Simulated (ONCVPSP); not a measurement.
# Ni: generating and testing an ONCV potential

Aim: build the potential from the settings below, then test how well it stands in for the atom: other configurations, scattering, ghost states and the plane-wave cutoff that it needs.

Method: ONCVPSP 4.0.1.1 (patched build), PBE, scalar-relativistic.

## 1. The atom and the settings

The settings as typed:

```
element                 : nickel (Ni, Z = 28)
type                    : optimised norm-conserving Vanderbilt (ONCV)
frozen core             : [Ne] 3s2
valence charge          : 16
reference configuration : 3p6 3d8 4s1.5 (charge +0.5)
partial waves           : 4s: rc 2.25 bohr, ncon 3, nbas 7, qcut 3.2 1/bohr, 2 projectors, debl 3.5 Ha; 3p: rc 0.75 bohr, ncon 4, nbas 9, qcut 9.5 1/bohr, 1 projector; 3d: rc 1.10 bohr, ncon 5, nbas 9, qcut 15.8 1/bohr, 2 projectors, debl 2.8 Ha
local potential         : polynomial inside 0.65 bohr (lpopt 5, dvloc0 6 Ha)
core correction         : not asked for
```

The nodes and maxima of the atom's own shells, from an earlier all-electron run, set the scale for the radii.

All-electron outer shells of the reference configuration (PBE, scalar-relativistic, ld1.x):

| shell | level (eV) | outermost node (bohr) | outermost maximum (bohr) |
| --- | --- | --- | --- |
| 3s | -115.41 | 0.30 | 0.64 |
| 3p | -75.74 | 0.27 | 0.65 |
| 3d | -13.20 | – | 0.63 |
| 4s | -9.28 | 0.92 | 2.18 |
| 4p | -4.22 | 1.00 | 2.87 |

## 2. The generation run

Ni.dat reads:

```
# ATOM AND REFERENCE CONFIGURATION
# atsym  z   nc   nv     iexc    psfile
  Ni 28.00    4    3        4      upf
#
#   n    l    f
    1    0    2.00
    2    0    2.00
    2    1    6.00
    3    0    2.00
    3    1    6.00
    3    2    8.00
    4    0    1.50
#
# PSEUDOPOTENTIAL AND OPTIMIZATION
# lmax
    2
#
#   l,   rc,      ep,       ncon, nbas, qcut
    0    2.25    0.00    3    7    3.20
    1    0.75    0.00    4    9    9.50
    2    1.10    0.00    5    9   15.80
#
# LOCAL POTENTIAL
# lloc, lpopt,  rc(5),   dvloc0
    4    5    0.65    6.00
#
# VANDERBILT-KLEINMAN-BYLANDER PROJECTORs
# l, nproj, debl
    0    2    3.50
    1    1    2.60
    2    2    2.80
#
# MODEL CORE CHARGE
# icmod, fcfact, rcfact
    0    0.00    0.00
#
# LOG DERIVATIVE ANALYSIS
# epsh1, epsh2, depsh
   -4.00    5.00    0.02
#
# OUTPUT GRID
# rlmax, drl
    6.00    0.01
#
# TEST CONFIGURATIONS
# ncnf
    4
# nvcnf
#   n    l    f
    3
    3    1    6.00
    3    2    8.00
    4    0    2.00
#
    3
    3    1    6.00
    3    2    8.00
    4    0    1.00
#
    3
    3    1    6.00
    3    2    8.00
    4    0    0.00
#
    3
    3    1    5.00
    3    2    8.00
    4    0    2.00
#
```

The run is started by

```
$ oncvpsp.x < Ni.dat > Ni.out
```

Output in Ni.out (without the consistency checks and plot data):

```text
ONCVPSP  (Optimized Norm-Conservinng Vanderbilt PSeudopotential)
scalar-relativistic version 4.0.1.1, modified

#   n    l    f        energy (Ha)
    1    0    2.00    -3.0195350E+02
    2    0    2.00    -3.6238986E+01
    2    1    6.00    -3.1199114E+01
    3    0    2.00    -4.2411677E+00
    3    1    6.00    -2.7835382E+00
    3    2    8.00    -4.8517098E-01
    4    0    1.50    -3.4100907E-01

Reference configufation results
  iterations    30
  all-electron total energy (Ha)   -1.52040054D+03

Begin loop to  construct optimized pseudo wave functions
and semi-local pseudopoentials for all angular momenta

   Wellstate for l =  0  n =  7
     eigenvalue =   3.1590
     asymptotic potential =   3.6590
     half-point radius =  4.3176

Calculating optimized projector #   1

 for l=   0

    Fraction of norm inside rc  0.392047
    Optimizing pswf for qcut=   3.21 a_B^-1,  ecut=   5.14 Ha
    Residual kinetic energy error=  3.30D-04 Ha

    Energy error per electron        Cutoff
         Ha          eV             Ha
         0.01000     0.27211        2.69
         0.00100     0.02721        4.36
         0.00010     0.00272       13.08
         0.00001     0.00027       32.34

Calculating optimized projector #   2

 for l=   0

    Fraction of norm inside rc  0.115659
    Optimizing pswf for qcut=   3.21 a_B^-1,  ecut=   5.14 Ha
    Residual kinetic energy error=  9.00D-02 Ha

    Energy error per electron        Cutoff
         Ha          eV             Ha
         0.01000     0.27211       10.63
         0.00100     0.02721       34.01
         0.00010     0.00272       51.41
         0.00001     0.00027      100.66

Calculating optimized projector #   1

 for l=   1

    Fraction of norm inside rc  0.519188
    Optimizing pswf for qcut=   9.53 a_B^-1,  ecut=  45.36 Ha
    Residual kinetic energy error=  1.73D-03 Ha

    Energy error per electron        Cutoff
         Ha          eV             Ha
         0.01000     0.27211       30.46
         0.00100     0.02721       97.60
         0.00010     0.00272      442.53
         0.00001     0.00027      511.21

   Wellstate for l =  2  n =  5
     eigenvalue =   2.3148
     asymptotic potential =   2.8148
     half-point radius =  3.0693

Calculating optimized projector #   1

 for l=   2

    Fraction of norm inside rc  0.670075
    Optimizing pswf for qcut=  15.80 a_B^-1,  ecut= 124.84 Ha
    Residual kinetic energy error=  1.10D-06 Ha

    Energy error per electron        Cutoff
         Ha          eV             Ha
         0.01000     0.27211       78.04
         0.00100     0.02721       94.02
         0.00010     0.00272      106.11
         0.00001     0.00027      115.68

Calculating optimized projector #   2

 for l=   2

    Fraction of norm inside rc  0.057780
    Optimizing pswf for qcut=  15.80 a_B^-1,  ecut= 124.84 Ha
    Residual kinetic energy error=  1.82D-06 Ha

    Energy error per electron        Cutoff
         Ha          eV             Ha
         0.01000     0.27211       70.79
         0.00100     0.02721       90.14
         0.00010     0.00272      105.22
         0.00001     0.00027      116.61

Construct Vanderbilt / Kleinmman-Bylander projectors

B matrix Hermiticity error, ll=   0
   1   2    1.1630E-04

  Orthonormal projector coefficients  1.3563E+01  1.4045E+00

B matrix Hermiticity error, ll=   2
   1   2   -2.9511E-04

  Orthonormal projector coefficients -1.1930E+01 -3.0552E+00

Pseudoatom total energy -126.356402

Diagnostic tests using Vanderbilt-Kleinman-Bylander pseudopotentials
  1 or more projectors used as specified by nproj input data

   l    rcore       rmatch      e in        delta e   norm test  slope test

   0   2.2607165   2.3293568  -0.3410091   0.0000240   1.0000545   1.0007251
   0   2.2607165   2.3293568   3.1589909   0.0005890   1.0000729   1.0000729

   1   0.7519997   0.7748320  -2.7835382  -0.0000974   0.9999973   1.0000835

   2   1.1027788   1.1362616  -0.4851710  -0.0000068   1.0001239   1.0001303
   2   1.1027788   1.1362616   2.3148290   0.0000180   1.0003632   1.0003632

 Testing for bound ghosts
   n   l    E NL Schr. Eq   E Basis Diag.   E Cutoff

       0                       -4.435087     36.54  WARNING - GHOST(-)
   1   0       -0.340985       -0.338365     36.54

   2   1       -2.783636       -2.772083    533.47

   3   2       -0.485178       -0.474421    364.30

 Testing for highly-localized positive-energy ghosts
       l    <radius>/rc     E Basis Diag.   E Cutoff

       0        0.945876        5.401882     36.54  WARNING - GHOST(+)

Test configuration 0

   n   l     f        eae           eps        diff
   1   0  2.0000 -301.95350152
   2   0  2.0000  -36.23898583
   2   1  6.0000  -31.19911405
   3   0  2.0000   -4.24116771
   3   1  6.0000   -2.78353823   -2.78363566   -9.74D-05
   3   2  8.0000   -0.48517098   -0.48517774   -6.76D-06
   4   0  1.5000   -0.34100907   -0.34098510    2.40D-05

    Total energies and differences
      AE_ref= -1.52040054D+03  AE_tst= -1.52040054D+03  dif=  0.00D+00
      PS_ref= -1.26356402D+02  PS_tst= -1.26356402D+02  dif= -9.24D-13
      PSP excitation error=  9.24D-13

Test configuration 1

   n   l     f        eae           eps        diff
   1   0  2.0000 -301.79302479
   2   0  2.0000  -36.08165790
   2   1  6.0000  -31.04152425
   3   0  2.0000   -4.08135507
   3   1  6.0000   -2.62346029   -2.62425370   -7.93D-04
   3   2  8.0000   -0.32611809   -0.32653219   -4.14D-04
   4   0  2.0000   -0.20737762   -0.20724724    1.30D-04

    Total energies and differences
      AE_ref= -1.52040054D+03  AE_tst= -1.52053716D+03  dif= -1.37D-01
      PS_ref= -1.26356402D+02  PS_tst= -1.26492995D+02  dif= -1.37D-01
      PSP excitation error= -3.02D-05

Test configuration 2

   n   l     f        eae           eps        diff
   1   0  2.0000 -302.12970706
   2   0  2.0000  -36.41105929
   2   1  6.0000  -31.37153017
   3   0  2.0000   -4.41610021
   3   1  6.0000   -2.95872329   -2.95801417    7.09D-04
   3   2  8.0000   -0.65871516   -0.65828146    4.34D-04
   4   0  1.0000   -0.48450941   -0.48475444   -2.45D-04

    Total energies and differences
      AE_ref= -1.52040054D+03  AE_tst= -1.52019455D+03  dif=  2.06D-01
      PS_ref= -1.26356402D+02  PS_tst= -1.26150345D+02  dif=  2.06D-01
      PSP excitation error= -6.89D-05

Test configuration 3

   n   l     f        eae           eps        diff
   1   0  2.0000 -302.52322818
   2   0  2.0000  -36.79354193
   2   1  6.0000  -31.75492161
   3   0  2.0000   -4.80484065
   3   1  6.0000   -3.34774717   -3.34525229    2.49D-03
   3   2  8.0000   -1.04241554   -1.04109460    1.32D-03

    Total energies and differences
      AE_ref= -1.52040054D+03  AE_tst= -1.51955692D+03  dif=  8.44D-01
      PS_ref= -1.26356402D+02  PS_tst= -1.25511883D+02  dif=  8.45D-01
      PSP excitation error= -9.00D-04

Test configuration 4

   n   l     f        eae           eps        diff
   1   0  2.0000 -302.59436246
   2   0  2.0000  -36.77440340
   2   1  6.0000  -31.74610675
   3   0  2.0000   -4.71125229
   3   1  5.0000   -3.24625706   -3.24807723   -1.82D-03
   3   2  8.0000   -0.91121179   -0.91467701   -3.47D-03
   4   0  2.0000   -0.55467192   -0.55255052    2.12D-03

    Total energies and differences
      AE_ref= -1.52040054D+03  AE_tst= -1.51761471D+03  dif=  2.79D+00
      PS_ref= -1.26356402D+02  PS_tst= -1.23568305D+02  dif=  2.79D+00
      PSP excitation error= -2.27D-03
```

Run time: 4.9 s. Hardware: 1 thread of Neoverse-N1, shared host.

Partial waves on a coarse radial grid (AE all-electron, PS pseudo):

```
r (bohr)   3d AE   3d PS    4s AE   4s PS
   0.113  0.1230  0.0389   0.1228  0.0170
   0.225  0.4339  0.2497   0.1247  0.0352
   0.338  0.7186  0.6030  -0.0899  0.0563
   0.450  0.8955  0.9082  -0.2483  0.0812
   0.563  0.9738  1.0426  -0.2915  0.1114
   0.675  0.9804  1.0295  -0.2431  0.1470
   0.788  0.9443  0.9601  -0.1416  0.1885
   0.900  0.8866  0.8885  -0.0189  0.2347
   1.013  0.8190  0.8190   0.1075  0.2851
   1.125  0.7500  0.7499   0.2248  0.3372
   1.238  0.6822  0.6821   0.3296  0.3903
   1.350  0.6188  0.6188   0.4181  0.4420
   1.463  0.5597  0.5596   0.4917  0.4918
   1.575  0.5060  0.5059   0.5499  0.5378
   1.688  0.4568  0.4567   0.5951  0.5795
   1.800  0.4126  0.4125   0.6279  0.6147
   1.913  0.3723  0.3723   0.6505  0.6423
   2.025  0.3363  0.3362   0.6638  0.6604
   2.138  0.3035  0.3034   0.6695  0.6689
   2.250  0.2741  0.2741   0.6687  0.6686
   2.363  0.2474  0.2474   0.6623  0.6622
   2.475  0.2235  0.2235   0.6514  0.6514
   2.588  0.2017  0.2017   0.6367  0.6367
   2.700  0.1822  0.1822   0.6192  0.6192
   2.813  0.1644  0.1644   0.5993  0.5993
   2.925  0.1484  0.1484   0.5778  0.5777
```

## 3. Transferability, from the output's test configurations

Energies count from the reference configuration 3p6 3d8 4s1.5; the error is all-electron less pseudo.

| valence configuration | charge | ΔE all-electron (eV) | error AE − PS (meV) |
| --- | --- | --- | --- |
| 3p6 3d8 4s2 | 0 | -3.718 | -0.8 |
| 3p6 3d8 4s1 | +1 | 5.605 | -1.9 |
| 3p6 3d8 4s0 | +2 | 22.956 | -24 |
| 3p5 3d8 4s2 | +1 | 75.806 | -62 |

## 4. Does it scatter like the atom?

Taken from the files of the generation run. The phase is arctan(r·R′/R) of the radial function R, unwrapped, with energies in Ha. A pole is an energy at which the radial function vanishes at the test radius. The pseudo phase is shifted by a multiple of π to meet the all-electron one at the reference energy. Levels narrower than the energy grid can be missing from the poles. The last column is the largest difference on the grid between −0.5 and +0.5 Ha.

| channel | radius (bohr) | reference (Ha) | poles AE | poles PS | window around the reference with phases within 0.05 rad (Ha) | largest difference near zero (rad) |
| --- | --- | --- | --- | --- | --- | --- |
| s | 2.29 | -0.34 | 0.94 | 0.92 | below 4.8 | 0.002 |
| p | 0.76 | -2.78 | none | none | the whole range | 0.003 |
| d | 1.12 | -0.49 | 1.11 | 1.12 | the whole range | 0.000 |

Phases (rad) along the scan:

```
E (Ha)    p AE    p PS    s AE    s PS
 -3.98  -0.753  -0.754   1.373   1.366
 -3.50  -0.867  -0.868   1.349   1.346
 -3.02  -0.964  -0.964   1.320   1.318
 -2.54  -1.046  -1.046   1.281   1.278
 -2.06  -1.115  -1.116   1.218   1.216
 -1.58  -1.175  -1.175   1.103   1.100
 -1.10  -1.225  -1.226   0.817   0.813
 -0.62  -1.269  -1.271  -0.170  -0.171
 -0.14  -1.308  -1.310  -1.131  -1.131
  0.34  -1.342  -1.345  -1.417  -1.419
  0.82  -1.372  -1.376  -1.547  -1.549
  1.30  -1.399  -1.404  -1.638  -1.641
  1.78  -1.423  -1.430  -1.732  -1.738
  2.26  -1.446  -1.453  -1.883  -1.890
  2.74  -1.466  -1.475  -2.309  -2.318
  3.22  -1.485  -1.495  -3.735  -3.734
  3.70  -1.503  -1.514  -4.338  -4.348
  4.18  -1.520  -1.532  -4.507  -4.527
  4.66  -1.535  -1.550  -4.587  -4.625
```

## 5. Plane-wave cutoff and ghosts

From the same output: the cutoffs (Ha) at which the residual kinetic energy of the hardest occupied pseudo-wave falls to 1 and 0.1 mHa per electron are 98 Ha and 443 Ha.

The program's own ghost test: GHOST(-) flagged for s at -120.7 eV; GHOST(+) flagged for s at 147.0 eV.

Cutoff (Ha) at which the first wave of each channel reaches a given error (Ha per electron):

```
  error     s      p      d
1.0e-02   2.7   30.5   78.0
3.2e-03   3.6   35.3   86.3
1.0e-03   4.4   97.6   94.0
3.2e-04   5.6  290.9  100.3
1.0e-04  13.1  442.5  106.1
3.2e-05  24.9  480.8  111.2
1.0e-05  32.3  511.2  115.7
```

## 6. Summary of results

| quantity | value |
| --- | --- |
| cutoffs for 1 and 0.1 mHa per electron, occupied waves | 98 Ha and 443 Ha |
| bound ghosts | s at -120.68 eV |
| GHOST(+) flags | s at 147 eV |
| largest test error (AE − PS) | -62 meV, for 3p5 3d8 4s2 |
| largest phase difference near zero energy, channels read | 0.003 rad |

In words: A bound ghost (s) makes it unfit for use: electrons can fall into a state that the atom doesn't have. Close by lies the frozen 3s level (-115.4 eV). By total energies transferability is fair: the largest error is 62 meV on 75.8 eV, for 3p5 3d8 4s2. That test lies far up in energy; among those under 40 eV, nearer to bonding, the largest error is 24 meV. It counts as very hard, with 98 Ha needed at the looser tolerance. The tighter tolerance needs 443 Ha, and converged work needs a cutoff nearer that. Near zero energy the phases of the channels with partial waves agree within 0.003 rad. The program also flags highly localised states, GHOST(+) (s). All of this concerns the isolated atom, not yet a solid.
